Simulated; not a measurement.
# Alloy of Ge and Sn (8 of 64 Ge sites exchanged), 64 atoms, part 2 of 2

PAW. Earlier steps stand in the parts before.

## Step 3: r²SCAN on the final geometry

in.yaml reads:

```yaml
crystal:
  lattice:
    - [11.568227, 0.000000, 0.000000]
    - [0.000000, 11.568227, 0.000000]
    - [0.000000, 0.000000, 11.568227]
  atoms:
    - { symbol: Ge, position: [0.005866, 0.007199, 0.989139] }
    - { symbol: Ge, position: [0.005144, 0.991739, 0.511795] }
    - { symbol: Ge, position: [0.999388, 0.500666, 0.998928] }
    - { symbol: Ge, position: [0.999858, 0.497783, 0.501373] }
    - { symbol: Ge, position: [0.505429, 0.007439, 0.988377] }
    - { symbol: Ge, position: [0.498844, 0.500031, 0.996727] }
    - { symbol: Ge, position: [0.499321, 0.499178, 0.500595] }
    - { symbol: Ge, position: [0.119211, 0.136035, 0.114217] }
    - { symbol: Ge, position: [0.125832, 0.124822, 0.629362] }
    - { symbol: Ge, position: [0.126183, 0.620954, 0.125988] }
    - { symbol: Ge, position: [0.124143, 0.622401, 0.626671] }
    - { symbol: Ge, position: [0.619023, 0.139275, 0.111256] }
    - { symbol: Ge, position: [0.632640, 0.134561, 0.636988] }
    - { symbol: Ge, position: [0.625789, 0.617399, 0.121713] }
    - { symbol: Ge, position: [0.625321, 0.622026, 0.628315] }
    - { symbol: Ge, position: [0.251981, 0.253474, 0.996067] }
    - { symbol: Ge, position: [0.241710, 0.260127, 0.507898] }
    - { symbol: Ge, position: [0.242625, 0.742168, 0.992046] }
    - { symbol: Ge, position: [0.250355, 0.743927, 0.503534] }
    - { symbol: Ge, position: [0.752240, 0.255458, 0.994623] }
    - { symbol: Ge, position: [0.746740, 0.260356, 0.508108] }
    - { symbol: Ge, position: [0.743428, 0.742399, 0.991947] }
    - { symbol: Ge, position: [0.760310, 0.738848, 0.509862] }
    - { symbol: Ge, position: [0.374043, 0.380921, 0.121048] }
    - { symbol: Ge, position: [0.374812, 0.377540, 0.627151] }
    - { symbol: Ge, position: [0.366286, 0.866125, 0.636430] }
    - { symbol: Ge, position: [0.874809, 0.379018, 0.122934] }
    - { symbol: Ge, position: [0.875765, 0.378238, 0.628179] }
    - { symbol: Ge, position: [0.876512, 0.872356, 0.631648] }
    - { symbol: Ge, position: [0.248936, 0.999438, 0.752725] }
    - { symbol: Ge, position: [0.250420, 0.498842, 0.250270] }
    - { symbol: Ge, position: [0.250257, 0.499844, 0.749789] }
    - { symbol: Ge, position: [0.753547, 0.001052, 0.751376] }
    - { symbol: Ge, position: [0.751790, 0.499995, 0.249830] }
    - { symbol: Ge, position: [0.750460, 0.499686, 0.750940] }
    - { symbol: Ge, position: [0.374663, 0.127590, 0.870993] }
    - { symbol: Ge, position: [0.372857, 0.619238, 0.376724] }
    - { symbol: Ge, position: [0.373498, 0.622294, 0.873722] }
    - { symbol: Ge, position: [0.875506, 0.127318, 0.872668] }
    - { symbol: Ge, position: [0.877094, 0.618394, 0.378106] }
    - { symbol: Ge, position: [0.874355, 0.623014, 0.873388] }
    - { symbol: Ge, position: [0.005309, 0.261562, 0.243183] }
    - { symbol: Ge, position: [0.999015, 0.250549, 0.749465] }
    - { symbol: Ge, position: [0.005024, 0.738759, 0.257660] }
    - { symbol: Ge, position: [0.000590, 0.748377, 0.752376] }
    - { symbol: Ge, position: [0.504903, 0.264561, 0.239849] }
    - { symbol: Ge, position: [0.499799, 0.254462, 0.752062] }
    - { symbol: Ge, position: [0.498453, 0.730009, 0.247346] }
    - { symbol: Ge, position: [0.498850, 0.746854, 0.752696] }
    - { symbol: Ge, position: [0.124883, 0.379734, 0.375476] }
    - { symbol: Ge, position: [0.125115, 0.376591, 0.873592] }
    - { symbol: Ge, position: [0.119716, 0.863989, 0.386286] }
    - { symbol: Ge, position: [0.125244, 0.875690, 0.872696] }
    - { symbol: Ge, position: [0.626310, 0.379399, 0.374951] }
    - { symbol: Ge, position: [0.625238, 0.378371, 0.874210] }
    - { symbol: Ge, position: [0.626419, 0.875986, 0.870346] }
    - { symbol: Sn, position: [0.499410, 0.999911, 0.517492] }
    - { symbol: Sn, position: [0.380508, 0.868425, 0.115714] }
    - { symbol: Sn, position: [0.884202, 0.867697, 0.116096] }
    - { symbol: Sn, position: [0.234542, 0.999018, 0.248724] }
    - { symbol: Sn, position: [0.743368, 0.008203, 0.241331] }
    - { symbol: Sn, position: [0.375196, 0.141050, 0.374939] }
    - { symbol: Sn, position: [0.884498, 0.133179, 0.383695] }
    - { symbol: Sn, position: [0.625185, 0.857932, 0.378296] }
  symmetry: { detect: false }
kpoints:
  mp_grid: { grid: [1, 1, 1], shift: [0.25, 0.25, 0.25] }
hamiltonian:
  xc: r2scan
scf:
  occupations: { method: fermi_dirac, width: 0.01 }
output:
  forces: true
  eigenvalues: true
  populations: true
  eigenstates: { kpoints: [[0.25, 0.25, 0.25]], e_range: [-6.0, 6.0], localisation: true }
```

On the command line:

```bash
> dft run in.yaml --threads 4 --pin off --max-ram 42750MiB --runs-dir r --events-out ev --progress --plain --backend cuda --devices 0, --max-vram 37GiB
```

The log of the run:

```text
Pseudopotentials: kind: paw
Functional definition: r2SCAN
  parameter k0 = 0.174
  parameter k1 = 0.065
  parameter a1 = 4.9479
  exchange = r2scan_x(k0 = k0, k1 = k1, a1 = a1)
  correlation = r2scan_c
Crystal: 64 atoms, lattice volume = 1548.105 Å³
Basis set: ecut = 500 eV, 39127 PW (Γ), exchange–correlation on 360×360×360 points (64 copies of the dense FFT grid, shifted against one another)
Bands: 538, of which v1, the nominal top of the filled ones, is band 448 counted from 1 (447 counted from 0)
Symmetry: 1 space group operations
k-points: 1
Non-local potential: Ge, projectors of the file, l = 0: 2, l = 1: 2, l = 2: 3, l = 3: 1
Non-local potential: Sn, projectors of the file, l = 0: 2, l = 1: 2, l = 2: 2, l = 3: 2
PAW form: soft (Blöchl's): semilocal exchange-correlation on the pseudo side does not see the compensation charge
PAW frozen core: Ge, regenerated for the run's functional (the file was generated under x = pbe(κ = 0.804, μ = 0.2195149727645171), c = pbe(β = 0.06672455060314922))
PAW frozen core: Sn, regenerated for the run's functional (the file was generated under x = pbe(κ = 0.804, μ = 0.2195149727645171), c = pbe(β = 0.06672455060314922))
PAW one-centre angular grid: Ge, 590 points (default); XC on 160 Gauss nodes
PAW one-centre angular grid: Sn, 590 points (default); XC on 249 of its mesh's 2787 points in the sphere
Initial density: superposition of atomic densities (neutral atoms: chi_scale 0, normalization atom), corrected by the library's trained network
Initial wavefunctions: pseudopotential atomic-orbital guess
Functional: x = r2scan, c = r2scan; τ floored in thin density (d = 2e-4 eV/Å³)
SCF iter   1: F=—  HF=-289269.055714 eV  |F-HF|=—  |Δ(HF+E_count)|=         —  Δρ=6.70e-3  dr2=3.46e-1  dr2_τ=1.46e-1  ethr=1.77e-3  ⟨swp⟩=6.0  Hψ=1970  notcnv=0  defer=2
preconditioner: auto → Resta (q_TF=auto, 2.491 Å⁻¹)  ε∞=2.5  [insulator: Δε(μ)=0.646 eV  Ē_g=22.880 eV  σ=0.010 eV  W_gap=1.00  n_scr=436 (ndim 8)  ℏωp=28.2 eV  f_vac=0.076  D(μ)=0.00/eV (n_scr^D=0)  ε∞_Penn≈2.5]
SCF iter   2: F=—  HF=-289269.327031 eV  |F-HF|=—  |Δ(HF+E_count)|=   2.71e-1  Δρ=2.37e-3  dr2=5.61e-2  dr2_τ=8.23e-4  ethr=3.86e-5  ⟨swp⟩=3.0  Hψ=1076  notcnv=0  defer=85
SCF iter   3: F=—  HF=-289269.333897 eV  |F-HF|=—  |Δ(HF+E_count)|=   6.87e-3  Δρ=1.42e-3  dr2=1.81e-2  dr2_τ=1.43e-4  ethr=6.26e-6  ⟨swp⟩=2.0  Hψ=525  notcnv=0  defer=85
SCF iter   4: F=—  HF=-289269.340725 eV  |F-HF|=—  |Δ(HF+E_count)|=   6.83e-3  Δρ=2.40e-4  dr2=7.22e-3  dr2_τ=1.97e-5  ethr=2.01e-6  ⟨swp⟩=2.0  Hψ=567  notcnv=0  defer=85
SCF iter   5: F=—  HF=-289269.341905 eV  |F-HF|=—  |Δ(HF+E_count)|=   1.18e-3  Δρ=9.78e-5  dr2=1.44e-4  dr2_τ=1.68e-6  ethr=8.05e-7  ⟨swp⟩=2.0  Hψ=542  notcnv=0  defer=85
SCF iter   6: F=—  HF=-289269.337711 eV  |F-HF|=—  |Δ(HF+E_count)|=   4.19e-3  Δρ=3.02e-5  dr2=2.15e-5  dr2_τ=2.24e-7  ethr=1.60e-8  ⟨swp⟩=2.0  Hψ=705  notcnv=0  defer=85
SCF iter   7: F=—  HF=-289269.337720 eV  |F-HF|=—  |Δ(HF+E_count)|=   8.29e-6  Δρ=8.28e-6  dr2=2.25e-6  dr2_τ=2.88e-8  ethr=2.40e-9  ⟨swp⟩=2.0  Hψ=846  notcnv=0  defer=85
SCF iter   8: F=—  HF=-289269.337721 eV  |F-HF|=—  |Δ(HF+E_count)|=   8.93e-7  Δρ=3.30e-6  dr2=7.28e-7  dr2_τ=3.06e-9  ethr=2.52e-10  ⟨swp⟩=2.0  Hψ=847  notcnv=0  defer=85
SCF iter   9: F=—  HF=-289269.337721 eV  |F-HF|=—  |Δ(HF+E_count)|=   6.89e-8  Δρ=1.58e-6  dr2=1.18e-7  dr2_τ=7.03e-10  ethr=8.12e-11  ⟨swp⟩=2.0  Hψ=551  notcnv=0  defer=85
SCF iter  10: F=-289269.337721 eV  HF=-289269.337721 eV  |F-HF|=7.57e-10  |Δ(HF+E_count)|=   2.04e-8  Δρ=6.21e-7  dr2=7.96e-9  dr2_τ=1.17e-10  ethr=1.12e-11  ⟨swp⟩=9.0  Hψ=2493  notcnv=0
SCF 1 converged in 10 iterations: F = -289269.337721 eV  dr2 = 7.96e-9
NSCF: frozen V_eff on 1 k-points
SCF converged after 10 iterations
Free energy (F): -289269.337721 eV
Harris-Foulkes:  -289269.337721 eV  (|F-HF|=7.57e-10)
Internal energy: -289269.337721 eV  (E = F + TS)
E sigma→0 (E₀):  -289269.337721 eV
Fermi energy:    8.257145 eV
--- Per-component energies (eV) ---
  E_band       = -10040.606059
  E_kinetic    = 7708.469033
  E_local      = -149424.008450  (includes V_loc(G=0)·N_el)
  E_nonlocal   = 23251.667051
  E_hartree    = 66974.889315
  E_xc         = -6857.991810
  E_vxc        = -4628.156904  (∫ρ·V_xc dr)
  E_paw        = -147197.492987  (= ΣΔE_a)
  E_vpaw       = -21164.930595  (= ΣTr[D̂ρ^β])
  E_aug_tail   = 0.000914  (compensation charges beyond the density's cutoff)
  E_vtau       = 266.576513  (kinetic-family band-sum trace: ∫τ·v_τ [+ j·A + Jᵃ·Aᵃ] dr)
  E_ewald      = -83669.950463
  E_core_change = -54.920324  (= ΣΔE_core)
  E_smearing   = -0.000000  (= −TS)
  E_closure    = 0.000000  (closes the sum)
  Σ components = -289269.337721   (vs F -289269.337721, Δ=0.00e0)
--- Forces (eV/Å), atoms counted from 1 ---
  atom   1  Ge     0.01269293     0.01706997     0.00198108
  atom   2  Ge     0.00919201     0.00318324     0.01119972
  atom   3  Ge    -0.00844193     0.00691333     0.01395874
  atom   4  Ge    -0.00484399     0.01485348    -0.00371348
  atom   5  Ge     0.00413274     0.00699062     0.01092761
  atom   6  Ge     0.00355391     0.01024451     0.02054648
  atom   7  Ge    -0.00698942     0.01487064     0.00567236
  atom   8  Ge    -0.01367486    -0.00556770    -0.01578845
  atom   9  Ge    -0.00765192    -0.00926743    -0.00425110
  atom  10  Ge    -0.01277810    -0.02244602     0.00027327
  atom  11  Ge     0.00572775    -0.00306540    -0.00913044
  atom  12  Ge     0.00021411     0.01595205    -0.02489694
  atom  13  Ge     0.00153685     0.00054720     0.00586017
  atom  14  Ge    -0.02209610    -0.01841221     0.00241275
  atom  15  Ge     0.02548166    -0.00886315     0.00013024
  atom  16  Ge    -0.01064501     0.00179636     0.01266306
  atom  17  Ge     0.01924573     0.01976640     0.00265639
  atom  18  Ge     0.02067568    -0.00021654    -0.01648739
  atom  19  Ge    -0.00776073     0.01087656     0.01236553
  atom  20  Ge    -0.01575158    -0.00274825     0.01781150
  atom  21  Ge     0.02118410     0.01491507     0.02822262
  atom  22  Ge     0.03002474    -0.00411380    -0.00313455
  atom  23  Ge     0.00302551     0.00578310    -0.01313708
  atom  24  Ge     0.01581911    -0.01902218     0.00098716
  atom  25  Ge    -0.02928951    -0.00100557     0.00054593
  atom  26  Ge    -0.00197216     0.00743166    -0.00399041
  atom  27  Ge     0.00912701    -0.00732626    -0.00013741
  atom  28  Ge    -0.02668846    -0.00023800    -0.02177485
  atom  29  Ge     0.00718629    -0.01009653    -0.02092153
  atom  30  Ge     0.00255993    -0.00333295     0.00429320
  atom  31  Ge     0.00870495     0.00848482     0.01216174
  atom  32  Ge     0.00918845    -0.00222240     0.00224367
  atom  33  Ge     0.01651198     0.02108317     0.02273813
  atom  34  Ge     0.00936848    -0.00071456     0.01517412
  atom  35  Ge     0.00848284    -0.00488897     0.00213656
  atom  36  Ge     0.01272939    -0.02033678     0.00790229
  atom  37  Ge     0.00437480    -0.00820871    -0.02365811
  atom  38  Ge    -0.00551773    -0.00857746    -0.00458820
  atom  39  Ge     0.01164781    -0.01476924    -0.00705567
  atom  40  Ge     0.03054086    -0.00129015     0.00997375
  atom  41  Ge    -0.02668077     0.00052341    -0.00579102
  atom  42  Ge     0.01465461     0.00825794    -0.00071364
  atom  43  Ge    -0.00057092     0.00339969     0.01711763
  atom  44  Ge     0.00680540     0.01585655     0.00285261
  atom  45  Ge    -0.02015750     0.03004206     0.00243208
  atom  46  Ge     0.00588641     0.00964415    -0.00138435
  atom  47  Ge     0.00942181    -0.01105833     0.00798749
  atom  48  Ge     0.01088008    -0.00849362    -0.00103501
  atom  49  Ge    -0.02497019     0.01764834     0.00068179
  atom  50  Ge    -0.00845237     0.00066230    -0.00856184
  atom  51  Ge     0.00830477    -0.00612859    -0.00663541
  atom  52  Ge    -0.01390882    -0.01654813     0.00971955
  atom  53  Ge    -0.00274029    -0.00732790    -0.02140323
  atom  54  Ge    -0.00880531     0.00783229    -0.01025454
  atom  55  Ge    -0.01451386    -0.00689692    -0.01555276
  atom  56  Ge    -0.01307962    -0.00855874    -0.01330829
  atom  57  Sn     0.00077051     0.00449627    -0.01197262
  atom  58  Sn    -0.02179020    -0.00460967     0.00809082
  atom  59  Sn    -0.02876505     0.00567999     0.00740411
  atom  60  Sn     0.04673139     0.01756126     0.01406548
  atom  61  Sn     0.02458060    -0.00812822     0.01809647
  atom  62  Sn    -0.02181747    -0.03152284    -0.00275307
  atom  63  Sn    -0.04402979    -0.02103624    -0.03531957
  atom  64  Sn    -0.00658510     0.00466437    -0.00593694
  max |Σ_I F_I| component: 8.69e-6 eV/Å
--- Band table (eV) ---
  k-point 0: bands = [... 436 lower levels ..., "6.7381", "6.7564", "6.7852", "6.8070", "6.9068", "6.9578", "6.9754", "7.2247", "7.2923", "7.4716", "7.9042", "7.9293", "8.5842", "9.1402", "9.2448", "9.2536", "9.3419", "9.5068", "9.5529", "9.6400", "9.6641", "9.6924", "9.7361", "9.8094", ... 78 higher levels ...]
--- Löwdin populations: 64 sites ---
  site symbol       q [e]
     0     Ge     14.0580
     1     Ge     14.0457
     2     Ge     13.9775
     3     Ge     13.9783
     4     Ge     14.0510
     5     Ge     13.9818
     6     Ge     13.9741
     7     Ge     14.0446
     8     Ge     13.9700
     9     Ge     13.9648
    10     Ge     13.9748
    11     Ge     14.0397
    12     Ge     14.0452
    13     Ge     13.9631
    14     Ge     13.9698
    15     Ge     13.9738
    16     Ge     14.0564
    17     Ge     14.0574
    18     Ge     13.9707
    19     Ge     13.9740
    20     Ge     14.0489
    21     Ge     14.0521
    22     Ge     14.0576
    23     Ge     13.9751
    24     Ge     13.9771
    25     Ge     14.0581
    26     Ge     13.9746
    27     Ge     13.9799
    28     Ge     13.9714
    29     Ge     13.9758
    30     Ge     13.9813
    31     Ge     13.9828
    32     Ge     13.9736
    33     Ge     13.9799
    34     Ge     13.9821
    35     Ge     13.9771
    36     Ge     13.9694
    37     Ge     13.9751
    38     Ge     13.9774
    39     Ge     13.9720
    40     Ge     13.9764
    41     Ge     14.0495
    42     Ge     13.9734
    43     Ge     14.0518
    44     Ge     13.9785
    45     Ge     14.0442
    46     Ge     13.9715
    47     Ge     14.1297
    48     Ge     13.9734
    49     Ge     13.9736
    50     Ge     13.9737
    51     Ge     14.0404
    52     Ge     13.9686
    53     Ge     13.9689
    54     Ge     13.9785
    55     Ge     13.9655
    56     Sn     13.8500
    57     Sn     13.7624
    58     Sn     13.7692
    59     Sn     13.8525
    60     Sn     13.9394
    61     Sn     13.8479
    62     Sn     13.7652
    63     Sn     13.8446
  spilling = 0.001606 (of n_electrons = 896.000000)
```

Wall time 13 s (1 × NVIDIA H100 80GB HBM3 with 4 threads of AMD EPYC 7R13, shared host); peak host memory 3.8 GiB.

At the single k point (¼, ¼, ¼) the filled levels end at 7.929 eV and the empty ones begin at 8.584 eV, a spacing of 0.65 eV.

Frontier states and how far they spread:

```csv
level (eV),spin,filling,atoms sharing it,main element,its share,largest atom
-0.46,both,2.00,42.9,Ge,0.71,–
-0.03,both,2.00,56.9,Ge,0.82,–
0.00,both,2.00,46.1,Ge,0.76,–
0.65,both,0.00,60.5,Ge,0.92,–
1.21,both,0.00,47.4,Ge,0.94,–
```

The largest force by r²SCAN is only 0.06 eV/Å (on Sn63), so the positions lie close to this level's own in this cell.

## Step 4: What came out

What follows sums up all 2 parts. Changes of volume or cell count from the first structure of part 1.

| level | time | top filled to lowest empty (eV) |
| --- | --- | --- |
| PBEsol, relaxation | 16 s (GPU) | 0.30 |
| r²SCAN | 13 s (GPU) | 0.65 |

| quantity | value |
| --- | --- |
| relaxation | 5 recorded steps, 4.06 eV gained |
| largest shift | 0.25 Å (Ge12) |
| relaxed cell | a = 11.568 Å, b = 11.568 Å, c = 11.568 Å, α = 90.00°, β = 90.00°, γ = 90.00° |
| mean bonds | Ge–Ge 2.476, Ge–Sn 2.595, Sn–Sn 2.728 Å |

The relaxation lowers the energy by 4.06 eV; the largest shift is 0.25 Å (Ge12), while the volume changes by +0.3 %. The mean lengths of the listed bonds run from Ge–Ge 2.48 Å to Sn–Sn 2.73 Å. No spin–orbit coupling is included; with elements this heavy it would shift the edges. With one k point the spacing samples only the states that fold onto it, so it can exceed the gap over the zone.
